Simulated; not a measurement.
# Sb2P3: structure types compared, part 3 of 4

Which of 2 starting structures gives the lowest energy for Sb2P3? Each is relaxed alike.

DFT PBE, scalar-relativistic, plane waves, PAW. Earlier steps stand in the parts before.

## (8) Rough relaxation on the coarse mesh (candidate B)

Input file input.yaml:

```yaml
crystal:
  lattice:
    - [4.2719204596, 0.0, 0.0]
    - [-2.1359602298, 3.6995916409, 0.0]
    - [0.0, 0.0, 6.6464143191]
  atoms:
    - { symbol: Sb, position: [0.3333333333, 0.6666666667, 0.245] }
    - { symbol: Sb, position: [0.6666666667, 0.3333333333, 0.755] }
    - { symbol: P, position: [0.0, 0.0, 0.0] }
    - { symbol: P, position: [0.3333333333, 0.6666666667, 0.645] }
    - { symbol: P, position: [0.6666666667, 0.3333333333, 0.355] }
basis:
  ecutwfc: 420
kpoints:
  mp_grid: { grid: [6, 6, 4] }
hamiltonian:
  xc: pbe
scf:
  occupations: { method: gaussian, width: 0.1 }
  lower_state_search: "off"
output:
  forces: true
  stress: true
  eigenvalues: true
relax:
  adjacent_minimum: "off"
  f_tol: 0.04
  max_steps: 70
  cell: { stress_tol: 0.4 }
```

Command:

```bash
$ dft run input.yaml --threads 1 --pin off --max-ram 2560MiB --backend cpu --events-out ev --progress --plain --runs-dir out
```

Log:

```text
Warning: RAYON_NUM_THREADS=1 ignored (pool sized by the plan → 1); use --threads N
Engine: dft, x86_64-unknown-linux-gnu
Pseudopotentials: kind: paw
Pseudopotential: Sb, paw, valence charge 15, recommended cutoff 420 eV (normal), Sb.paw
Pseudopotential: P, paw, valence charge 5, recommended cutoff 420 eV (normal), P.paw
Functional definition: PBE
  parameter kappa = 0.804
  parameter beta = 0.06672455060314922
  exchange = pbe_x(kappa = kappa, mu = beta*pi^2/3)
  correlation = pbe_c(beta = beta)
Crystal: 5 atoms, lattice volume = 105.042 Å³
Basis set: ecut = 420 eV, 2033 PW (Γ), exchange–correlation on 60×60×90 points (8 copies of the dense FFT grid, shifted against one another)
Bands: 28, of which v1, the nominal top of the filled ones, is band 23 counted from 1 (22 counted from 0)
Symmetry: 12 space group operations
Space group: P-3m1 (ITA 164), of the structure as read, at distance tolerance 4.7e-5 Å
k-points: 24 of 144
Non-local potential: Sb, projectors of the file, l = 0: 2, l = 1: 2, l = 2: 2, l = 3: 2
Non-local potential: P, projectors of the file, l = 0: 2, l = 1: 2, l = 2: 2
PAW form: soft (Blöchl's): semilocal exchange-correlation on the pseudo side does not see the compensation charge
PAW one-centre angular grid: Sb, 590 points (default); XC on 64 Gauss nodes
PAW one-centre angular grid: P, 110 points (default); XC on 64 Gauss nodes
Initial density: superposition of atomic densities (neutral atoms: chi_scale 0, normalization atom), corrected by the library's trained network
Initial wavefunctions: pseudopotential atomic-orbital guess
Functional: x = pbe(κ = 0.804, μ = 0.2195149727645171), c = pbe(β = 0.06672455060314922)
SCF iter   1: F=—  HF=-15232.858855 eV  |F-HF|=—  |Δ(HF+E_count)|=         —  Δρ=3.37e-3  dr2=3.86e-2  ethr=1.77e-3  ⟨swp⟩=8.2  Hψ=3439  notcnv=0
preconditioner: auto → Kerker (q_TF=auto, 2.369 Å⁻¹)  [metal: Δε(μ)=0.079 eV  Ē_g=8.163 eV  σ=0.100 eV  W_gap=0.39  n_scr=22 (ndim 8)  ℏωp=18.1 eV  f_vac=0.009  D(μ)=3.84/eV (n_scr^D=34)]
SCF iter   2: F=—  HF=-15232.853947 eV  |F-HF|=—  |Δ(HF+E_count)|=   4.91e-3  Δρ=1.72e-3  dr2=7.92e-3  ethr=8.58e-5  ⟨swp⟩=2.0  Hψ=937  notcnv=0
SCF iter   3: F=—  HF=-15232.853632 eV  |F-HF|=—  |Δ(HF+E_count)|=   3.15e-4  Δρ=5.59e-4  dr2=1.07e-3  ethr=1.76e-5  ⟨swp⟩=2.2  Hψ=801  notcnv=0
SCF iter   4: F=—  HF=-15232.853572 eV  |F-HF|=—  |Δ(HF+E_count)|=   6.02e-5  Δρ=2.18e-4  dr2=1.37e-4  ethr=2.39e-6  ⟨swp⟩=2.0  Hψ=847  notcnv=0
SCF iter   5: F=—  HF=-15232.853564 eV  |F-HF|=—  |Δ(HF+E_count)|=   7.38e-6  Δρ=8.36e-5  dr2=1.21e-5  ethr=3.04e-7  ⟨swp⟩=2.0  Hψ=816  notcnv=0
SCF iter   6: F=—  HF=-15232.853554 eV  |F-HF|=—  |Δ(HF+E_count)|=   1.08e-5  Δρ=2.42e-5  dr2=1.02e-6  ethr=2.70e-8  ⟨swp⟩=2.0  Hψ=924  notcnv=0
SCF iter   7: F=—  HF=-15232.853555 eV  |F-HF|=—  |Δ(HF+E_count)|=   8.53e-7  Δρ=7.55e-6  dr2=1.12e-7  ethr=2.28e-9  ⟨swp⟩=2.5  Hψ=1233  notcnv=0
SCF iter   8: F=-15232.853555 eV  HF=-15232.853555 eV  |F-HF|=1.13e-8  |Δ(HF+E_count)|=   1.59e-7  Δρ=2.94e-6  dr2=2.00e-8  ethr=2.22e-10  ⟨swp⟩=9.2  Hψ=2979  notcnv=0
SCF 1 converged in 8 iterations: F = -15232.853555 eV  dr2 = 2.00e-8
relax step   1: F+E_penalty+E_count = -15232.85355472 eV  Δ(F+E_penalty+E_count) = +0.000e0 eV  max|allowed force component| = 1.483e0 eV/Å  Δτ_max = 0.0000 Å  P = +8.745 GPa  Ω = 105.042 Å³  (8 SCF iters, dr2 threshold 1.00e-7 eV, accepted)
Crystal: 5 atoms, lattice volume = 115.738 Å³
Basis set: ecut = 420 eV, 2261 PW (Γ), exchange–correlation on 60×60×90 points (8 copies of the dense FFT grid, shifted against one another)
Initial density: handed on by an earlier stage of this run
Initial wavefunctions: those handed on with the density
iter 1 solved again at ethr=1.62e-4 eV; its pass at ethr=3.10e-3 eV (dr2=7.30e-2 eV) is discarded
SCF iter   1: F=—  HF=-15233.327514 eV  |F-HF|=—  |Δ(HF+E_count)|=         —  Δρ=8.06e-3  dr2=7.46e-2  ethr=1.62e-4  ⟨swp⟩=1.8  Hψ=4662  notcnv=0
preconditioner: auto → LDOS  [insulator: Δε(μ)=0.161 eV  Ē_g=7.537 eV  σ=0.100 eV  W_gap=0.65  n_scr=22 (ndim 8)  ℏωp=17.3 eV  f_vac=0.022  D(μ)=2.84/eV (n_scr^D=22)  ε∞_Penn≈6.2  β→1.0]
SCF iter   2: F=—  HF=-15233.319478 eV  |F-HF|=—  |Δ(HF+E_count)|=   8.04e-3  Δρ=2.31e-3  dr2=9.22e-3  ethr=1.62e-4  ⟨swp⟩=2.9  Hψ=1379  notcnv=0
SCF iter   3: F=—  HF=-15233.320163 eV  |F-HF|=—  |Δ(HF+E_count)|=   6.85e-4  Δρ=1.74e-3  dr2=7.74e-3  ethr=2.05e-5  ⟨swp⟩=2.0  Hψ=1299  notcnv=0
SCF iter   4: F=—  HF=-15233.318346 eV  |F-HF|=—  |Δ(HF+E_count)|=   1.82e-3  Δρ=2.35e-4  dr2=1.22e-4  ethr=1.72e-5  ⟨swp⟩=2.0  Hψ=1162  notcnv=0
SCF iter   5: F=—  HF=-15233.318354 eV  |F-HF|=—  |Δ(HF+E_count)|=   8.20e-6  Δρ=5.10e-5  dr2=6.22e-6  ethr=2.71e-7  ⟨swp⟩=2.5  Hψ=1106  notcnv=0
SCF iter   6: F=-15233.318354 eV  HF=-15233.318354 eV  |F-HF|=9.70e-8  |Δ(HF+E_count)|=   1.25e-7  Δρ=1.05e-5  dr2=1.71e-7  ethr=1.11e-9  ⟨swp⟩=7.6  Hψ=3828  notcnv=0
SCF 2 converged in 6 iterations: F = -15233.318354 eV  dr2 = 1.71e-7
relax step   2: F+E_penalty+E_count = -15233.31835351 eV  Δ(F+E_penalty+E_count) = -4.648e-1 eV  max|allowed force component| = 1.967e-1 eV/Å  Δτ_max = 0.1948 Å  P = -1.534 GPa  Ω = 115.738 Å³  energy of the carried Pulay correction = -2.439e-3 eV  (6 SCF iters, dr2 threshold 5.00e-7 eV, accepted)
Crystal: 5 atoms, lattice volume = 114.100 Å³
Basis set: ecut = 420 eV, 2249 PW (Γ), exchange–correlation on 60×60×90 points (8 copies of the dense FFT grid, shifted against one another)
iter 1 solved again at ethr=1.79e-5 eV; its pass at ethr=3.10e-3 eV (dr2=8.07e-3 eV) is discarded
SCF iter   1: F=—  HF=-15233.373700 eV  |F-HF|=—  |Δ(HF+E_count)|=         —  Δρ=1.99e-3  dr2=8.02e-3  ethr=1.79e-5  ⟨swp⟩=2.0  Hψ=4431  notcnv=0
preconditioner: auto → LDOS  [metal: Δε(μ)=0.093 eV  Ē_g=7.632 eV  σ=0.100 eV  W_gap=0.41  n_scr=22 (ndim 8)  ℏωp=17.4 eV  f_vac=0.012  D(μ)=2.25/eV (n_scr^D=22)  β→1.0]
SCF iter   2: F=—  HF=-15233.373500 eV  |F-HF|=—  |Δ(HF+E_count)|=   2.00e-4  Δρ=1.46e-3  dr2=6.96e-3  ethr=1.78e-5  ⟨swp⟩=2.0  Hψ=1234  notcnv=0
SCF iter   3: F=—  HF=-15233.372060 eV  |F-HF|=—  |Δ(HF+E_count)|=   1.44e-3  Δρ=3.43e-4  dr2=2.83e-4  ethr=1.55e-5  ⟨swp⟩=2.0  Hψ=1214  notcnv=0
SCF iter   4: F=—  HF=-15233.372001 eV  |F-HF|=—  |Δ(HF+E_count)|=   5.91e-5  Δρ=5.48e-5  dr2=4.52e-6  ethr=6.30e-7  ⟨swp⟩=2.2  Hψ=1221  notcnv=0
SCF iter   5: F=-15233.372002 eV  HF=-15233.372002 eV  |F-HF|=1.13e-8  |Δ(HF+E_count)|=   4.37e-7  Δρ=1.52e-5  dr2=2.78e-7  ethr=1.11e-9  ⟨swp⟩=9.5  Hψ=3461  notcnv=0
SCF 3 converged in 5 iterations: F = -15233.372002 eV  dr2 = 2.78e-7
relax step   3: F+E_penalty+E_count = -15233.37200158 eV  Δ(F+E_penalty+E_count) = -5.365e-2 eV  max|allowed force component| = 2.564e-1 eV/Å  Δτ_max = 0.0653 Å  P = -0.465 GPa  Ω = 114.100 Å³  energy of the carried Pulay correction = -2.081e-3 eV  (5 SCF iters, dr2 threshold 5.00e-7 eV, accepted)
[... from here on, the SCF cycles and remarks between the steps are left out ...]
relax step   4: F+E_penalty+E_count = -15233.51815067 eV  Δ(F+E_penalty+E_count) = -1.461e-1 eV  max|allowed force component| = 4.918e-1 eV/Å  Δτ_max = 0.1983 Å  P = +1.282 GPa  Ω = 111.526 Å³  energy of the carried Pulay correction = -1.507e-3 eV  (7 SCF iters, dr2 threshold 5.00e-7 eV, accepted)
relax step   5: F+E_penalty+E_count = -15233.69680925 eV  Δ(F+E_penalty+E_count) = -1.787e-1 eV  max|allowed force component| = 8.046e-1 eV/Å  Δτ_max = 0.1921 Å  P = +1.747 GPa  Ω = 110.860 Å³  energy of the carried Pulay correction = -1.356e-3 eV  (6 SCF iters, dr2 threshold 5.00e-7 eV, accepted)
relax step   6: F+E_penalty+E_count = -15233.86705993 eV  Δ(F+E_penalty+E_count) = -1.703e-1 eV  max|allowed force component| = 3.244e-1 eV/Å  Δτ_max = 0.1464 Å  P = +1.239 GPa  Ω = 111.787 Å³  energy of the carried Pulay correction = -1.566e-3 eV  (6 SCF iters, dr2 threshold 5.00e-7 eV, accepted)
relax step   7: F+E_penalty+E_count = -15233.48881291 eV  Δ(F+E_penalty+E_count) = +3.782e-1 eV  max|allowed force component| = 6.391e-1 eV/Å  Δτ_max = 0.1704 Å  P = -5.767 GPa  Ω = 123.960 Å³  energy of the carried Pulay correction = -4.159e-3 eV  (6 SCF iters, dr2 threshold 5.00e-7 eV, rejected (line search))
relax step   8: F+E_penalty+E_count = -15233.89728670 eV  Δ(F+E_penalty+E_count) = -3.023e-2 eV  max|allowed force component| = 1.433e-1 eV/Å  Δτ_max = 0.0314 Å  P = -0.286 GPa  Ω = 113.098 Å³  energy of the carried Pulay correction = -1.859e-3 eV  (9 SCF iters, accepted)
relax step   9: F+E_penalty+E_count = -15233.95332986 eV  Δ(F+E_penalty+E_count) = -5.604e-2 eV  max|allowed force component| = 2.737e-1 eV/Å  Δτ_max = 0.0822 Å  P = -0.944 GPa  Ω = 112.080 Å³  energy of the carried Pulay correction = -1.632e-3 eV  (6 SCF iters, dr2 threshold 5.00e-7 eV, accepted)
relax step  10: F+E_penalty+E_count = -15234.18973941 eV  Δ(F+E_penalty+E_count) = -2.364e-1 eV  max|allowed force component| = 5.610e-1 eV/Å  Δτ_max = 0.1225 Å  P = -2.119 GPa  Ω = 110.587 Å³  energy of the carried Pulay correction = -1.294e-3 eV  (7 SCF iters, dr2 threshold 5.00e-7 eV, accepted)
relax step  11: F+E_penalty+E_count = -15234.20064836 eV  Δ(F+E_penalty+E_count) = -1.091e-2 eV  max|allowed force component| = 1.238e0 eV/Å  Δτ_max = 0.1916 Å  P = +0.198 GPa  Ω = 107.106 Å³  energy of the carried Pulay correction = -4.897e-4 eV  (7 SCF iters, dr2 threshold 5.00e-7 eV, accepted)
relax step  12: F+E_penalty+E_count = -15234.23675277 eV  Δ(F+E_penalty+E_count) = -3.610e-2 eV  max|allowed force component| = 1.090e0 eV/Å  Δτ_max = 0.1621 Å  P = +2.352 GPa  Ω = 102.897 Å³  energy of the carried Pulay correction = +5.194e-4 eV  (7 SCF iters, dr2 threshold 5.00e-7 eV, accepted)
relax step  13: F+E_penalty+E_count = -15234.36478321 eV  Δ(F+E_penalty+E_count) = -1.280e-1 eV  max|allowed force component| = 1.220e-1 eV/Å  Δτ_max = 0.0818 Å  P = +0.323 GPa  Ω = 105.867 Å³  energy of the carried Pulay correction = -1.969e-4 eV  (7 SCF iters, dr2 threshold 5.00e-7 eV, accepted)
relax step  14: F+E_penalty+E_count = -15234.37672699 eV  Δ(F+E_penalty+E_count) = -1.194e-2 eV  max|allowed force component| = 9.760e-2 eV/Å  Δτ_max = 0.0430 Å  P = -0.369 GPa  Ω = 107.104 Å³  energy of the carried Pulay correction = -4.892e-4 eV  (6 SCF iters, dr2 threshold 5.00e-7 eV, accepted)
relax step  15: F+E_penalty+E_count = -15234.35900381 eV  Δ(F+E_penalty+E_count) = +1.772e-2 eV  max|allowed force component| = 2.836e-1 eV/Å  Δτ_max = 0.0844 Å  P = +0.222 GPa  Ω = 107.926 Å³  energy of the carried Pulay correction = -6.815e-4 eV  (6 SCF iters, dr2 threshold 5.00e-7 eV, rejected (line search))
relax step  16: F+E_penalty+E_count = -15234.37975089 eV  Δ(F+E_penalty+E_count) = -3.024e-3 eV  max|allowed force component| = 4.503e-2 eV/Å  Δτ_max = 0.0360 Å  P = +0.003 GPa  Ω = 106.932 Å³  energy of the carried Pulay correction = -4.488e-4 eV  (8 SCF iters, accepted)
relax step  17: F+E_penalty+E_count = -15234.38069716 eV  Δ(F+E_penalty+E_count) = -9.463e-4 eV  max|allowed force component| = 8.101e-3 eV/Å  Δτ_max = 0.0110 Å  P = +0.023 GPa  Ω = 106.822 Å³  energy of the carried Pulay correction = -4.227e-4 eV  (5 SCF iters, dr2 threshold 1.27e-7 eV, accepted)
relax step  18: F+E_penalty+E_count = -15234.46234251 eV  Δ(F+E_penalty+E_count) = -8.165e-2 eV  max|allowed force component| = 8.918e-3 eV/Å  Δτ_max = 0.0000 Å  P = +1.048 GPa  Ω = 106.822 Å³  stress off target by 2.88e0 GPa  SCF on the basis re-selected at this cell (its energy is not comparable with the rows above)  (6 SCF iters)
relax step  19: F+E_penalty+E_count = -15234.47958409 eV  Δ(F+E_penalty+E_count) = -1.724e-2 eV  max|allowed force component| = 2.834e-2 eV/Å  Δτ_max = 0.0040 Å  P = +0.314 GPa  Ω = 107.715 Å³  energy of the carried Pulay correction = -1.912e-4 eV  (5 SCF iters, dr2 threshold 5.00e-7 eV, accepted)
relax step  20: F+E_penalty+E_count = -15234.48105940 eV  Δ(F+E_penalty+E_count) = -1.475e-3 eV  max|allowed force component| = 4.910e-3 eV/Å  Δτ_max = 0.0015 Å  P = -0.004 GPa  Ω = 108.136 Å³  energy of the carried Pulay correction = -2.867e-4 eV  (5 SCF iters, dr2 threshold 5.00e-7 eV, accepted)
iter 1 solved again at ethr=4.31e-7 eV; its pass at ethr=3.10e-3 eV (dr2=1.94e-4 eV) is discarded
SCF iter   1: F=—  HF=-15234.481372 eV  |F-HF|=—  |Δ(HF+E_count)|=         —  Δρ=2.21e-5  dr2=1.12e-7  ethr=4.31e-7  ⟨swp⟩=4.0  Hψ=5138  notcnv=0
eigensolver tolerance schedule: the retry pair's looser diagonalisation over-reported the residual by 1734.58 of it (diagonalisation noise at 0.32 of the residual, at the tolerance the schedule requests for it); recorded, not acted on — ethr = c·dr2/N_el stays at c = 1.0e-1
preconditioner: auto → Resta (q_TF=auto, 2.357 Å⁻¹)  ε∞=5.9  [insulator: Δε(μ)=0.128 eV  Ē_g=8.055 eV  σ=0.100 eV  W_gap=0.60  n_scr=24 (ndim 8)  ℏωp=17.9 eV  f_vac=0.000  D(μ)=2.54/eV (n_scr^D=22)  ε∞_Penn≈5.9]
SCF iter   2: F=—  HF=-15234.481372 eV  |F-HF|=—  |Δ(HF+E_count)|=   1.72e-7  Δρ=1.13e-5  dr2=3.22e-8  ethr=2.48e-10  ⟨swp⟩=3.3  Hψ=1488  notcnv=0
SCF iter   3: F=—  HF=-15234.481372 eV  |F-HF|=—  |Δ(HF+E_count)|=   1.38e-7  Δρ=2.99e-6  dr2=8.26e-9  ethr=7.16e-11  ⟨swp⟩=2.0  Hψ=989  notcnv=0
SCF iter   4: F=-15234.481372 eV  HF=-15234.481372 eV  |F-HF|=7.64e-10  |Δ(HF+E_count)|=   1.08e-8  Δρ=9.98e-7  dr2=1.39e-9  ethr=7.11e-12  ⟨swp⟩=8.2  Hψ=3037  notcnv=0
SCF 21 converged in 4 iterations: F = -15234.481372 eV  dr2 = 1.39e-9
relax step  21: F+E_penalty+E_count = -15234.48137206 eV  Δ(F+E_penalty+E_count) = -3.127e-4 eV  max|allowed force component| = 4.978e-3 eV/Å  Δτ_max = 0.0000 Å  P = -0.007 GPa  Ω = 108.136 Å³  stress off target by 2.84e-2 GPa  SCF on the basis re-selected at this cell (its energy is not comparable with the rows above)  (4 SCF iters)
basis re-selected at this cell: Δ(F+E_penalty+E_count) = -3.127e-4 eV, ΔP = -0.003 GPa vs the last step (what re-selecting the basis moved, of the pressure what is left beyond the Pulay correction that the steps carried, after the strain that the cell walked since its last selection, with what the two solves' SCF thresholds leave and, on support functions, any second-order correction that the steps lacked; it is no measure of the basis error at this ecutwfc). This SCF's stress stands 2.84e-2 GPa from its target on what of the cell is left free (relax.cell.stress_tol is 4.00e-1 GPa) and its largest allowed force component is 4.98e-3 eV/Å (relax.f_tol is 4.00e-2 eV/Å): within both
SCF converged after 4 iterations
Free energy (F): -15234.481372 eV
Harris-Foulkes:  -15234.481372 eV  (|F-HF|=7.64e-10)
Internal energy: -15234.468648 eV  (E = F + TS)
E sigma→0 (E₀):  -15234.475010 eV
Entropy (-TS):   -0.012724 eV (-2.545 meV/atom)
Fermi energy:    9.572835 eV
--- Per-component energies (eV) ---
  E_band       = -295.134082
  E_kinetic    = 619.763984
  E_local      = -3609.999756  (includes V_loc(G=0)·N_el)
  E_nonlocal   = 827.785957
  E_hartree    = 1626.810151
  E_xc         = -459.281127
  E_vxc        = -372.348369  (∫ρ·V_xc dr)
  E_paw        = -10860.225021  (= ΣΔE_a)
  E_vpaw       = -1013.956665  (= ΣTr[D̂ρ^β])
  E_aug_tail   = 0.000007  (compensation charges beyond the density's cutoff)
  E_ewald      = -3379.322844
  E_smearing   = -0.012724  (= −TS)
  E_closure    = -0.000000  (closes the sum)
  Σ components = -15234.481372   (vs F -15234.481372, Δ=0.00e0)
--- Forces (eV/Å), atoms counted from 1 ---
  atom   1  Sb     0.00000000     0.00000000     0.00497793
  atom   2  Sb     0.00000000    -0.00000000    -0.00497793
  atom   3  P      0.00000000    -0.00000000     0.00000000
  atom   4  P     -0.00000000     0.00000000     0.00201659
  atom   5  P     -0.00000000    -0.00000000    -0.00201659
  max |Σ_I F_I| component: 3.70e-17 eV/Å
--- Stress (GPa, compression-positive) ---
       -0.024252       0.000000       0.000000
        0.000000      -0.024252       0.000000
        0.000000      -0.000000       0.028393
  P = ⅓ Tr σ = -0.0067 GPa (-0.067 kbar)
--- Band table (eV; the first three rows and the last of 24) ---
  k-point 0: bands = ["-19.7308", "-19.7286", "-19.7202", "-19.7202", "-19.7198", "-19.7198", "-19.7116", "-19.7116", "-19.7098", "-19.7098", "-4.2642", "-2.6889", "-1.9167", "2.8438", "3.6792", "7.9526", "7.9526", "8.2734", "8.2734", "8.5658", "9.0319", "9.3946", "9.3946", "11.1260", "11.1809", "11.1809", "12.0823", "12.5516"]
  k-point 1: bands = ["-19.7307", "-19.7287", "-19.7201", "-19.7201", "-19.7198", "-19.7198", "-19.7116", "-19.7116", "-19.7098", "-19.7098", "-4.1528", "-3.1891", "-1.2445", "1.7624", "4.7594", "7.8973", "7.8973", "7.9544", "8.4381", "8.4381", "9.2072", "9.2072", "9.5350", "10.8089", "11.1822", "11.1822", "12.3844", "12.7593"]
  k-point 2: bands = ["-19.7306", "-19.7287", "-19.7201", "-19.7201", "-19.7199", "-19.7199", "-19.7116", "-19.7116", "-19.7098", "-19.7098", "-3.9242", "-3.6267", "-0.5587", "0.9052", "5.5632", "7.3921", "7.8610", "7.8610", "8.7046", "8.7046", "8.9070", "8.9070", "10.0524", "10.3320", "11.1790", "11.1790", "12.6493", "12.9913"]
  k-point 23: bands = ["-19.7288", "-19.7269", "-19.7269", "-19.7219", "-19.7185", "-19.7185", "-19.7026", "-19.7026", "-19.7024", "-19.7014", "-0.5763", "-0.5498", "-0.5498", "0.1003", "0.1003", "3.9224", "5.2164", "5.2164", "5.7847", "5.7847", "6.4646", "7.1476", "11.2301", "11.2301", "12.7567", "12.7567", "13.6402", "13.7597"]
--- Relaxed structure (19 steps of the walk, 17 accepted, 2 SCFs on fresh bases) ---
  F+E_penalty+E_count = -15234.48137206 eV   max|allowed force component| = 4.978e-3 eV/Å   (the final SCF, on the basis selected at the relaxed cell)
  cell:  # Å, volume = 108.1364 Å³
    - [3.849270374283669, 2.7893992217724234e-32, -4.359287707399762e-33]
    - [-1.9246351871418346, 3.3335659301644918, 2.3138029884261778e-17]
    - [2.473294620071991e-32, 4.156808320062614e-17, 8.42722522205732]
  atoms:
    - { symbol: Sb, position: [0.33333333333333337, 0.6666666666666667, 0.20312046300684963] }
    - { symbol: Sb, position: [0.6666666666666667, 0.33333333333333337, 0.7968795369931505] }
    - { symbol: P, position: [-3.816210126127822e-34, 3.097445415954958e-34, -2.08801124057726e-18] }
    - { symbol: P, position: [0.33333333333333337, 0.6666666666666667, 0.6160207903301869] }
    - { symbol: P, position: [0.6666666666666667, 0.33333333333333337, 0.3839792096698132] }
```

It took 84 s on 1 thread of Intel Xeon at 2.80GHz (Skylake/Cascade Lake), shared host; peak memory 0.45 GiB.

The steps of the relaxation:

```
step  E - E(step 1) (eV/cell)  largest force component (eV/Å)  pressure (GPa)  volume (Å³)
   1                   0.0000                          1.4826            8.74       105.04
   2                  -0.4648                          0.1967           -1.53       115.74
   3                  -0.5184                          0.2564           -0.47       114.10
   4                  -0.6646                          0.4918            1.28       111.53
   5                  -0.8433                          0.8046            1.75       110.86
   6                  -1.0135                          0.3244            1.24       111.79
   7                  -0.6353                          0.6391           -5.77       123.96
   8                  -1.0437                          0.1433           -0.29       113.10
   9                  -1.0998                          0.2737           -0.94       112.08
  10                  -1.3362                          0.5610           -2.12       110.59
  11                  -1.3471                          1.2382            0.20       107.11
  12                  -1.3832                          1.0897            2.35       102.90
  13                  -1.5112                          0.1220            0.32       105.87
  14                  -1.5232                          0.0976           -0.37       107.10
  15                  -1.5054                          0.2836            0.22       107.93
  16                  -1.5262                          0.0450            0.00       106.93
  17                  -1.5271                          0.0081            0.02       106.82
  18                  -1.6088                          0.0089            1.05       106.82
  19                  -1.6260                          0.0283            0.31       107.72
  20                  -1.6275                          0.0049            0.00       108.14
  21                  -1.6278                          0.0050           -0.01       108.14
```

Step 1 is the start. Steps 18, 21 each repeat the geometry before them on a plane-wave basis chosen anew, so the energy can jump there without any move. Steps 7, 15 were tried and not accepted.

|  | before | after | change |
| --- | --- | --- | --- |
| a (Å) | 4.272 | 3.849 | -9.9 % |
| b (Å) | 4.272 | 3.849 | -9.9 % |
| c (Å) | 6.646 | 8.427 | +26.8 % |
| volume (Å³/atom) | 21.01 | 21.63 | +2.9 % |
| shortest distance (Å) | 2.572 | 2.695 | +4.8 % |
| space group (0.01 Å) | P-3m1 | P-3m1 | same |

The run keeps the 12 symmetry operations of the start, so it could not have lowered the symmetry.

[end of part 3 of 4]
